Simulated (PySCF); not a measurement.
# C3H6BrF: NMR shieldings, spin-spin couplings, relativistic core levels, part 2 of 2

PySCF 2.14.0. Atoms count from 0.

## 7. Spin-spin couplings: PBE0/pcJ-1 Br:dyall-v2z, non-relativistic

Job settings and geometry (Å):

```
{"job": {"kind": "hj", "xc": "PBE0", "basis": {"default": "pcJ-1", "Br": "dyall-v2z"}, "rel": "nr", "atoms": [4]}, "charge": 0, "multiplicity": 1}
F     -1.542520    -1.025730     0.812885
C     -1.164023    -0.486501    -0.393621
C      0.330227    -0.253285    -0.416466
C      0.766403     0.692155     0.681626
Br     2.691362     0.939360     0.705766
H     -1.717465     0.459084    -0.536150
H     -1.458604    -1.181877    -1.197667
H      0.850483    -1.217924    -0.303582
H      0.613013     0.148687    -1.403075
H      0.329663     1.693005     0.559502
H      0.488288     0.304383     1.669288
```

Level: PBE0/pcJ-1 Br:dyall-v2z indirect spin-spin coupling, non-relativistic, Gaussian nuclei, gas phase.

What it wrote:

```text
non-relativistic SCF
coarse grid: 43008 points
cycle   1  E = -2791.3456753630  dE = -2.106e+01  |g| = 2.245e+00  |ddm| = 2.598e+00
cycle   2  E = -2791.3346627904  dE =  1.101e-02  |g| = 1.031e+00  |ddm| = 7.205e-01
cycle   3  E = -2791.3736243954  dE = -3.896e-02  |g| = 5.549e-01  |ddm| = 6.540e-01
cycle   4  E = -2791.4045751043  dE = -3.095e-02  |g| = 1.085e-01  |ddm| = 2.979e-01
cycle   5  E = -2791.4059217328  dE = -1.347e-03  |g| = 1.626e-02  |ddm| = 6.044e-02
cycle   6  E = -2791.4059525443  dE = -3.081e-05  |g| = 3.066e-03  |ddm| = 1.241e-02
cycle   7  E = -2791.4059546413  dE = -2.097e-06  |g| = 7.730e-04  |ddm| = 3.896e-03
final grid: 90536 points
cycle   8  E = -2791.4059601237  dE =  9.421e-08  |g| = 1.035e-03  |ddm| = 1.751e-03
cycle   9  E = -2791.4059598527  dE =  2.710e-07  |g| = 1.463e-03  |ddm| = 2.221e-03
cycle  10  E = -2791.4059603914  dE = -5.387e-07  |g| = 1.287e-04  |ddm| = 1.329e-03
cycle  11  E = -2791.4059603934  dE = -1.979e-09  |g| = 6.137e-06  |ddm| = 7.226e-05
converged SCF energy = -2791.4059603934
two-component SCF
cycle   1  E = -2791.4059603933  dE = -2.791e+03  |FDS-SDF| = 6.137e-06
cycle   2  E = -2791.4059603933  dE =  9.095e-13  |FDS-SDF| = 6.559e-06
converged, E = -2791.4059603933

Indirect spin-spin couplings
  i        j     bonds      J/Hz   K/1e19 T2/J   anisotropy/Hz
  4  79Br   0  19F    4       -1.27       -0.45        13.8
  4  79Br   1  13C    3        4.23        5.57        28.3
  4  79Br   2  13C    2        3.74        4.92        32.4
  4  79Br   3  13C    1      -73.41      -96.66       107.6
  4  79Br   5   1H    4       -0.28       -0.09         2.0
  4  79Br   6   1H    4        1.06        0.35         8.4
  4  79Br   7   1H    3        5.26        1.74         7.8
  4  79Br   8   1H    3        4.03        1.34         8.0
  4  79Br   9   1H    2       21.57        7.14       -31.5
  4  79Br  10   1H    2       20.70        6.85       -31.9
```

Run time: 43 s. Hardware: 1 thread of AMD EPYC 9B14, shared host; peak memory 1.1 GiB.

## 8. NMR shieldings: PBE0/pcJ-1 Br:dyall-v2z, spin-free

Settings changed since step 7:

```diff
@@ -1,2 +1,2 @@
-{"job": {"kind": "hj", "xc": "PBE0", "basis": {"default": "pcJ-1", "Br": "dyall-v2z"}, "rel": "nr", "atoms": [4]}, "charge": 0, "multiplicity": 1}
+{"job": {"kind": "hnmr", "xc": "PBE0", "basis": {"default": "pcJ-1", "Br": "dyall-v2z"}, "rel": "sf"}, "charge": 0, "multiplicity": 1}
 F     -1.542520    -1.025730     0.812885
```

Method: PBE0/pcJ-1 Br:dyall-v2z GIAO NMR shielding, spin-free X2C, Gaussian nuclei, gas phase.

What it wrote:

```text
spin-free SCF
coarse grid: 43008 points
cycle   1  E = -2823.6469489677  dE =  2.508e-01  |g| = 5.059e-01  |ddm| = 2.528e+00
cycle   2  E = -2823.6254286709  dE =  2.152e-02  |g| = 6.367e-01  |ddm| = 7.712e-01
cycle   3  E = -2823.6841048994  dE = -5.868e-02  |g| = 7.374e-02  |ddm| = 4.491e-01
cycle   4  E = -2823.6847573065  dE = -6.524e-04  |g| = 2.848e-02  |ddm| = 5.957e-02
cycle   5  E = -2823.6849319447  dE = -1.746e-04  |g| = 7.239e-03  |ddm| = 2.441e-02
cycle   6  E = -2823.6849425163  dE = -1.057e-05  |g| = 1.052e-03  |ddm| = 6.663e-03
cycle   7  E = -2823.6849426755  dE = -1.591e-07  |g| = 7.528e-04  |ddm| = 1.821e-03
final grid: 90536 points
cycle   8  E = -2823.6850993119  dE =  3.041e-08  |g| = 1.216e-03  |ddm| = 1.613e-03
cycle   9  E = -2823.6850990379  dE =  2.741e-07  |g| = 1.596e-03  |ddm| = 2.094e-03
cycle  10  E = -2823.6850995285  dE = -4.906e-07  |g| = 1.097e-04  |ddm| = 1.331e-03
cycle  11  E = -2823.6850995310  dE = -2.567e-09  |g| = 5.078e-05  |ddm| = 1.194e-04
converged SCF energy = -2823.6850995310
check of the scalar solution
cycle   1  E = -2823.6850995310  dE = -2.824e+03  |FDS-SDF| = 5.078e-05
cycle   2  E = -2823.6850995308  dE =  1.787e-10  |FDS-SDF| = 5.707e-05
converged, E = -2823.6850995308

Field gradients (au) and densities at the nuclei (bohr^-3)
atom        Vxx        Vyy        Vzz        centre      nuclear mean
  0 F     -1.4596    -1.5380     2.9976        449.496        449.477
  1 C     -0.2291    -0.2809     0.5100        125.775        125.773
  2 C     -0.0033    -0.0650     0.0683        125.736        125.734
  3 C     -0.1683    -0.2498     0.4181        125.801        125.799
  4 Br    -3.9983    -4.1338     8.1321      40813.820      40754.067
  5 H     -0.1232    -0.1414     0.2646          0.482          0.482
  6 H     -0.1236    -0.1444     0.2680          0.482          0.482
  7 H     -0.1310    -0.1431     0.2741          0.474          0.474
  8 H     -0.1322    -0.1430     0.2753          0.473          0.473
  9 H     -0.1316    -0.1469     0.2785          0.475          0.475
 10 H     -0.1334    -0.1446     0.2780          0.474          0.474
without picture change
  4 Br                           8.4099                     66241.177

Core orbital energies (eV)
atom   shell        mean    spread
  4 Br 1s       -13364.524   0.000
  4 Br 2s        -1753.710   0.000
  4 Br 3s         -246.694   0.000
  4 Br 4s          -22.081   0.000
  4 Br 2p        -1545.467   0.105
  4 Br 3p         -180.314   0.359
  4 Br 3d          -70.403   0.394

Shielding tensors (ppm)
atom      isotropic    diamagn.    paramagn.     s11        s22        s33       span
  0 F       421.67      473.34      -51.67     377.34     429.93     457.73      80.39
  1 C       100.80      240.65     -139.85      65.36      83.59     153.46      88.10
  2 C       145.23      246.65     -101.42     125.29     140.20     170.19      44.91
  3 C       143.77      245.19     -101.42     110.52     144.43     176.36      65.84
  4 Br     2338.04     3135.73     -797.68    1841.40    2097.06    3075.66    1234.26
  5 H        27.13       28.06       -0.93      22.68      27.43      31.28       8.60
  6 H        26.77       27.65       -0.88      22.21      26.77      31.33       9.12
  7 H        29.19       29.37       -0.18      24.41      29.67      33.49       9.08
  8 H        29.87       29.52        0.34      25.27      30.03      34.30       9.04
  9 H        28.30       28.59       -0.29      21.28      28.36      35.27      13.99
 10 H        27.78       28.35       -0.57      20.34      28.15      34.84      14.49
```

Run time: 31 s. Hardware: 1 thread of AMD EPYC 9B14, shared host; peak memory 1.3 GiB.

## 9. Spin-spin couplings: PBE0/pcJ-1 Br:dyall-v2z, spin-free

Settings changed since step 8:

```diff
@@ -1,2 +1,2 @@
-{"job": {"kind": "hnmr", "xc": "PBE0", "basis": {"default": "pcJ-1", "Br": "dyall-v2z"}, "rel": "sf"}, "charge": 0, "multiplicity": 1}
+{"job": {"kind": "hj", "xc": "PBE0", "basis": {"default": "pcJ-1", "Br": "dyall-v2z"}, "rel": "sf", "atoms": [4]}, "charge": 0, "multiplicity": 1}
 F     -1.542520    -1.025730     0.812885
```

With the program's defaults for keys left out, this is: PBE0/pcJ-1 Br:dyall-v2z indirect spin-spin coupling, X2C without spin-orbit coupling, Gaussian nuclei, gas phase.

What it wrote:

```text
spin-free SCF
coarse grid: 43008 points
cycle   1  E = -2823.6469489677  dE =  2.508e-01  |g| = 5.059e-01  |ddm| = 2.528e+00
cycle   2  E = -2823.6254286709  dE =  2.152e-02  |g| = 6.367e-01  |ddm| = 7.712e-01
cycle   3  E = -2823.6841048994  dE = -5.868e-02  |g| = 7.374e-02  |ddm| = 4.491e-01
cycle   4  E = -2823.6847573065  dE = -6.524e-04  |g| = 2.848e-02  |ddm| = 5.957e-02
cycle   5  E = -2823.6849319447  dE = -1.746e-04  |g| = 7.239e-03  |ddm| = 2.441e-02
cycle   6  E = -2823.6849425163  dE = -1.057e-05  |g| = 1.052e-03  |ddm| = 6.663e-03
cycle   7  E = -2823.6849426755  dE = -1.591e-07  |g| = 7.528e-04  |ddm| = 1.821e-03
final grid: 90536 points
cycle   8  E = -2823.6850993119  dE =  3.041e-08  |g| = 1.216e-03  |ddm| = 1.613e-03
cycle   9  E = -2823.6850990379  dE =  2.741e-07  |g| = 1.596e-03  |ddm| = 2.094e-03
cycle  10  E = -2823.6850995285  dE = -4.906e-07  |g| = 1.097e-04  |ddm| = 1.331e-03
cycle  11  E = -2823.6850995310  dE = -2.567e-09  |g| = 5.078e-05  |ddm| = 1.194e-04
converged SCF energy = -2823.6850995310
two-component SCF
cycle   1  E = -2823.6850995313  dE = -2.824e+03  |FDS-SDF| = 5.078e-05
cycle   2  E = -2823.6850995312  dE =  1.842e-10  |FDS-SDF| = 5.707e-05
converged, E = -2823.6850995312

Indirect spin-spin couplings
  i        j     bonds      J/Hz   K/1e19 T2/J   anisotropy/Hz
  4  79Br   0  19F    4       -1.45       -0.51        14.9
  4  79Br   1  13C    3        2.93        3.86        30.3
  4  79Br   2  13C    2        3.49        4.59        34.2
  4  79Br   3  13C    1      -89.40     -117.71       108.4
  4  79Br   5   1H    4       -0.23       -0.07         2.0
  4  79Br   6   1H    4        0.84        0.28         9.1
  4  79Br   7   1H    3        5.19        1.72         9.0
  4  79Br   8   1H    3        3.83        1.27         9.1
  4  79Br   9   1H    2       24.76        8.20       -32.9
  4  79Br  10   1H    2       23.79        7.88       -33.2
```

Run time: 56 s. Hardware: 1 thread of AMD EPYC 9B14, shared host; peak memory 1.1 GiB.

## 10. Relativistic core levels: PBE0/pcJ-1 Br:dyall-v2z, spin-free

Settings changed since step 9:

```diff
@@ -1,2 +1,2 @@
-{"job": {"kind": "hj", "xc": "PBE0", "basis": {"default": "pcJ-1", "Br": "dyall-v2z"}, "rel": "sf", "atoms": [4]}, "charge": 0, "multiplicity": 1}
+{"job": {"kind": "hxps", "xc": "PBE0", "basis": {"default": "pcJ-1", "Br": "dyall-v2z"}, "rel": "sf", "holes": [[4, "3d"]]}, "charge": 0, "multiplicity": 1}
 F     -1.542520    -1.025730     0.812885
```

Level: PBE0/pcJ-1 Br:dyall-v2z core ionisation, delta-SCF with one localised hole, spin-free X2C, Gaussian nuclei, gas phase.

What it wrote:

```text
spin-free SCF
coarse grid: 43008 points
cycle   1  E = -2823.6469489677  dE =  2.508e-01  |g| = 5.059e-01  |ddm| = 2.528e+00
cycle   2  E = -2823.6254286709  dE =  2.152e-02  |g| = 6.367e-01  |ddm| = 7.712e-01
cycle   3  E = -2823.6841048994  dE = -5.868e-02  |g| = 7.374e-02  |ddm| = 4.491e-01
cycle   4  E = -2823.6847573065  dE = -6.524e-04  |g| = 2.848e-02  |ddm| = 5.957e-02
cycle   5  E = -2823.6849319447  dE = -1.746e-04  |g| = 7.239e-03  |ddm| = 2.441e-02
cycle   6  E = -2823.6849425163  dE = -1.057e-05  |g| = 1.052e-03  |ddm| = 6.663e-03
cycle   7  E = -2823.6849426755  dE = -1.591e-07  |g| = 7.528e-04  |ddm| = 1.821e-03
final grid: 90536 points
cycle   8  E = -2823.6850993119  dE =  3.041e-08  |g| = 1.216e-03  |ddm| = 1.613e-03
cycle   9  E = -2823.6850990379  dE =  2.741e-07  |g| = 1.596e-03  |ddm| = 2.094e-03
cycle  10  E = -2823.6850995285  dE = -4.906e-07  |g| = 1.097e-04  |ddm| = 1.331e-03
cycle  11  E = -2823.6850995310  dE = -2.567e-09  |g| = 5.078e-05  |ddm| = 1.194e-04
converged SCF energy = -2823.6850995310
two-component SCF
cycle   1  E = -2823.6850995313  dE = -2.824e+03  |FDS-SDF| = 5.078e-05
cycle   2  E = -2823.6850995312  dE =  1.842e-10  |FDS-SDF| = 5.707e-05
converged, E = -2823.6850995312

Field gradients (au) and densities at the nuclei (bohr^-3)
atom        Vxx        Vyy        Vzz        centre      nuclear mean
  0 F     -1.4596    -1.5380     2.9976        449.496        449.477
  1 C     -0.2291    -0.2809     0.5100        125.775        125.773
  2 C     -0.0033    -0.0650     0.0683        125.736        125.734
  3 C     -0.1683    -0.2498     0.4181        125.801        125.799
  4 Br    -3.9983    -4.1338     8.1321      40813.820      40754.067
  5 H     -0.1232    -0.1414     0.2646          0.482          0.482
  6 H     -0.1236    -0.1444     0.2680          0.482          0.482
  7 H     -0.1310    -0.1431     0.2741          0.474          0.474
  8 H     -0.1322    -0.1430     0.2753          0.473          0.473
  9 H     -0.1316    -0.1469     0.2785          0.475          0.475
 10 H     -0.1334    -0.1446     0.2780          0.474          0.474
without picture change
  4 Br                           8.4099                     66241.177

Core orbital energies (eV)
atom   shell        mean    spread
  4 Br 1s       -13364.524   0.000
  4 Br 2s        -1753.710   0.000
  4 Br 3s         -246.694   0.000
  4 Br 4s          -22.081   0.000
  4 Br 2p1/2     -1545.537   0.000
  4 Br 2p3/2     -1545.432   0.001
  4 Br 3p1/2      -180.552   0.000
  4 Br 3p3/2      -180.196   0.005
  4 Br 3d3/2       -70.552   0.102
  4 Br 3d5/2       -70.304   0.289

hole in 3d5/2 of atom 4
cycle   1  E = -2820.5317427054  dE = -2.821e+03  |FDS-SDF| = 2.209e+00
cycle   2  E = -2820.6594063961  dE = -1.277e-01  |FDS-SDF| = 2.179e+00
cycle   3  E = -2820.8914530216  dE = -2.320e-01  |FDS-SDF| = 1.279e-01
cycle   4  E = -2820.8933107833  dE = -1.858e-03  |FDS-SDF| = 4.092e-02
cycle   5  E = -2820.8936736168  dE = -3.628e-04  |FDS-SDF| = 1.235e-02
cycle   6  E = -2820.8937062649  dE = -3.265e-05  |FDS-SDF| = 3.106e-03
cycle   7  E = -2820.8937077031  dE = -1.438e-06  |FDS-SDF| = 9.276e-04
cycle   8  E = -2820.8937079410  dE = -2.379e-07  |FDS-SDF| = 2.559e-04
cycle   9  E = -2820.8937079790  dE = -3.800e-08  |FDS-SDF| = 1.514e-04
converged, E = -2820.8937079790

Core binding energies (eV)
atom   line    delta-SCF   -orbital   splitting
  4 Br 3d         75.864      70.40         -
```

Wall time 37 s (1 thread of AMD EPYC 9B14, shared host); peak memory 1.3 GiB.

## 11. Relativistic core levels: PBE0/pcJ-1 Br:dyall-v2z, non-relativistic

Settings changed since step 10:

```diff
@@ -1,2 +1,2 @@
-{"job": {"kind": "hxps", "xc": "PBE0", "basis": {"default": "pcJ-1", "Br": "dyall-v2z"}, "rel": "sf", "holes": [[4, "3d"]]}, "charge": 0, "multiplicity": 1}
+{"job": {"kind": "hxps", "xc": "PBE0", "basis": {"default": "pcJ-1", "Br": "dyall-v2z"}, "rel": "nr", "holes": [[4, "3d"]]}, "charge": 0, "multiplicity": 1}
 F     -1.542520    -1.025730     0.812885
```

With the program's defaults for keys left out, this is: PBE0/pcJ-1 Br:dyall-v2z core ionisation, delta-SCF with one localised hole, non-relativistic, Gaussian nuclei, gas phase.

What it wrote:

```text
non-relativistic SCF
coarse grid: 43008 points
cycle   1  E = -2791.3456753630  dE = -2.106e+01  |g| = 2.245e+00  |ddm| = 2.598e+00
cycle   2  E = -2791.3346627904  dE =  1.101e-02  |g| = 1.031e+00  |ddm| = 7.205e-01
cycle   3  E = -2791.3736243954  dE = -3.896e-02  |g| = 5.549e-01  |ddm| = 6.540e-01
cycle   4  E = -2791.4045751043  dE = -3.095e-02  |g| = 1.085e-01  |ddm| = 2.979e-01
cycle   5  E = -2791.4059217328  dE = -1.347e-03  |g| = 1.626e-02  |ddm| = 6.044e-02
cycle   6  E = -2791.4059525443  dE = -3.081e-05  |g| = 3.066e-03  |ddm| = 1.241e-02
cycle   7  E = -2791.4059546413  dE = -2.097e-06  |g| = 7.730e-04  |ddm| = 3.896e-03
final grid: 90536 points
cycle   8  E = -2791.4059601237  dE =  9.421e-08  |g| = 1.035e-03  |ddm| = 1.751e-03
cycle   9  E = -2791.4059598527  dE =  2.710e-07  |g| = 1.463e-03  |ddm| = 2.221e-03
cycle  10  E = -2791.4059603914  dE = -5.387e-07  |g| = 1.287e-04  |ddm| = 1.329e-03
cycle  11  E = -2791.4059603934  dE = -1.979e-09  |g| = 6.137e-06  |ddm| = 7.226e-05
converged SCF energy = -2791.4059603934
two-component SCF
cycle   1  E = -2791.4059603933  dE = -2.791e+03  |FDS-SDF| = 6.137e-06
cycle   2  E = -2791.4059603933  dE =  9.095e-13  |FDS-SDF| = 6.559e-06
converged, E = -2791.4059603933

Field gradients (au) and densities at the nuclei (bohr^-3)
atom        Vxx        Vyy        Vzz        centre      nuclear mean
  0 F     -1.4555    -1.5338     2.9892        444.745        444.718
  1 C     -0.2294    -0.2810     0.5104        125.202        125.200
  2 C     -0.0040    -0.0652     0.0693        125.164        125.161
  3 C     -0.1685    -0.2496     0.4181        125.227        125.224
  4 Br    -3.7479    -3.8748     7.6227      29275.511      29251.683
  5 H     -0.1233    -0.1414     0.2647          0.482          0.482
  6 H     -0.1237    -0.1445     0.2681          0.482          0.482
  7 H     -0.1310    -0.1432     0.2741          0.474          0.474
  8 H     -0.1322    -0.1431     0.2753          0.473          0.473
  9 H     -0.1315    -0.1470     0.2785          0.475          0.475
 10 H     -0.1333    -0.1448     0.2780          0.474          0.474

Core orbital energies (eV)
atom   shell        mean    spread
  4 Br 1s       -13148.008   0.000
  4 Br 2s        -1703.508   0.000
  4 Br 3s         -238.329   0.000
  4 Br 4s          -21.451   0.000
  4 Br 2p1/2     -1534.036   0.000
  4 Br 2p3/2     -1533.932   0.001
  4 Br 3p1/2      -178.796   0.000
  4 Br 3p3/2      -178.443   0.005
  4 Br 3d3/2       -72.229   0.099
  4 Br 3d5/2       -71.987   0.283

hole in 3d5/2 of atom 4
cycle   1  E = -2788.1889226840  dE = -2.788e+03  |FDS-SDF| = 2.213e+00
cycle   2  E = -2788.3204962981  dE = -1.316e-01  |FDS-SDF| = 2.155e+00
cycle   3  E = -2788.5485939843  dE = -2.281e-01  |FDS-SDF| = 1.244e-01
cycle   4  E = -2788.5503418407  dE = -1.748e-03  |FDS-SDF| = 4.136e-02
cycle   5  E = -2788.5507160652  dE = -3.742e-04  |FDS-SDF| = 1.199e-02
cycle   6  E = -2788.5507467079  dE = -3.064e-05  |FDS-SDF| = 3.112e-03
cycle   7  E = -2788.5507481486  dE = -1.441e-06  |FDS-SDF| = 9.034e-04
cycle   8  E = -2788.5507483750  dE = -2.264e-07  |FDS-SDF| = 2.520e-04
cycle   9  E = -2788.5507484108  dE = -3.578e-08  |FDS-SDF| = 1.476e-04
converged, E = -2788.5507484108

Core binding energies (eV)
atom   line    delta-SCF   -orbital   splitting
  4 Br 3d         77.603      72.08         -
```

Wall time 35 s (1 thread of AMD EPYC 9B14, shared host); peak memory 1.2 GiB.

## 12. Shieldings side by side

```
                                              run     Br4     C3     F0     C2     C1    H8    H7  time
      step 3, PBE0/pcJ-1 Br:dyall-v2z, spin–orbit  2653.3  157.6  426.3  147.0  101.9  29.8  29.1  80 s
step 6, PBE0/pcJ-1 Br:dyall-v2z, non-relativistic  2338.3  145.4  421.8  145.3  100.9  29.9  29.2  29 s
       step 8, PBE0/pcJ-1 Br:dyall-v2z, spin-free  2338.0  143.8  421.7  145.2  100.8  29.9  29.2  31 s
```

## 13. Outcome

What follows sums up all 2 parts.

| quantity | value |
| --- | --- |
| point group | C1 |
| rotational constants (main isotopes) | 13.01, 1.00, 0.97 GHz |
| energy from spin-orbit coupling (step 3, PBE0/pcJ-1 Br:dyall-v2z, spin–orbit) | -0.0780 Eh |
| shieldings (step 3, PBE0/pcJ-1 Br:dyall-v2z, spin–orbit) | F0 426.3, C1 101.9, C2 147.0, C3 157.6, Br4 2653.3 ppm |
| surface potential, least and greatest | -0.89 V and 1.16 V |
| energy from spin-orbit coupling (step 4, PBE0/pcJ-1 Br:dyall-v2z, spin–orbit) | -0.0780 Eh |
| largest reduced coupling (step 4, PBE0/pcJ-1 Br:dyall-v2z, spin–orbit) | Br4–C3: J = -77.5 Hz, K = -102·10¹⁹ T²/J |
| Br4 3d5/2 binding energy (step 5, PBE0/pcJ-1 Br:dyall-v2z, spin–orbit) | 75.7 eV, 3d3/2 76.8 eV |
| energy from spin-orbit coupling (step 5, PBE0/pcJ-1 Br:dyall-v2z, spin–orbit) | -0.0780 Eh |
| shieldings (step 6, PBE0/pcJ-1 Br:dyall-v2z, non-relativistic) | F0 421.8, C1 100.9, C2 145.3, C3 145.4, Br4 2338.3 ppm |
| largest reduced coupling (step 7, PBE0/pcJ-1 Br:dyall-v2z, non-relativistic) | Br4–C3: J = -73.4 Hz, K = -97·10¹⁹ T²/J |
| shieldings (step 8, PBE0/pcJ-1 Br:dyall-v2z, spin-free) | F0 421.7, C1 100.8, C2 145.2, C3 143.8, Br4 2338.0 ppm |
| largest reduced coupling (step 9, PBE0/pcJ-1 Br:dyall-v2z, spin-free) | Br4–C3: J = -89.4 Hz, K = -118·10¹⁹ T²/J |
| Br4 3d binding energy (step 10, PBE0/pcJ-1 Br:dyall-v2z, spin-free) | 75.9 eV |
| Br4 3d binding energy (step 11, PBE0/pcJ-1 Br:dyall-v2z, non-relativistic) | 77.6 eV |

**Reading.** Over 8 steps the energy fell by 0.097 eV; of the close pairs, C2–C3 changed most, 1.568 to 1.513 Å. No frequency check was run at this level, so the end point may be a saddle. In step 3, Br4 has the widest tensor, 1069 ppm. Br4 moves most between the runs, by 315 ppm; the labels say what changes from run to run.
